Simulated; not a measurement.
Crystal: ZrB.

```
Zr B
1.0
     0.00000    2.32500    2.32500
     2.32500    0.00000    2.32500
     2.32500    2.32500    0.00000
Zr B
1 1
Direct
  0.00000 0.00000 0.00000
  0.50000 0.50000 0.50000
```

* Program: an electronic-structure code
* Task: relaxation of cell and atoms
* Functional: PBE
* Dispersion: D3(BJ)
* Potentials or basis: built-in PAW
* Cutoff: 420 eV (not typed: the program's choice for these potentials)
* k mesh: 10 × 10 × 10
* Occupations: fermi-dirac, width 0.05 eV
* Spin: no spin polarisation

At the start: volume 12.57 Å³/atom.

How do energy, volume and symmetry change on relaxing?

It ends after 7 steps and the volume is 14.35 Å³/atom (+14.1 %); space group Fm-3m (No. 225, to 0.05 Å).

The path:
```tsv
step	energy change (eV)	largest force (eV/Å)	volume (Å³)
1	0.0000	0.0000	25.14
2	-0.2799	0.0000	28.99
3	-0.2818	0.0000	28.73
4	-0.2819	0.0000	28.67
5	-0.2852	0.0000	28.67
6	-0.2852	0.0000	28.69
7	-0.2852	0.0000	28.69
```

Final structure:
```
Zr B
1.0
     0.00000    2.42983    2.42983
     2.42983    0.00000    2.42983
     2.42983    2.42983    0.00000
Zr B
1 1
Direct
  0.00000 0.00000 0.00000
  0.50000 0.50000 0.50000
```

Caveat: the plane-wave basis is chosen anew once the cell has moved, so the energies of steps on either side of that aren't comparable; the volume moved by +14 % from the deposited cell, more than functionals usually miss; pairwise dispersion overbinds metals, which lowers pressure and volume.

Cost: the PBE+D3(BJ) cell relaxation behind this (2 atoms in its input) took 3.5 s of wall time on 2 threads of Intel Xeon Platinum 8488C (Sapphire Rapids), with a peak memory of 0.38 GiB. Command: `dft run input.yaml --threads 2 --pin off --max-ram 5632MiB --backend cpu --events-out ev --progress --plain --runs-dir out`. The host was shared, and the program was a development build.
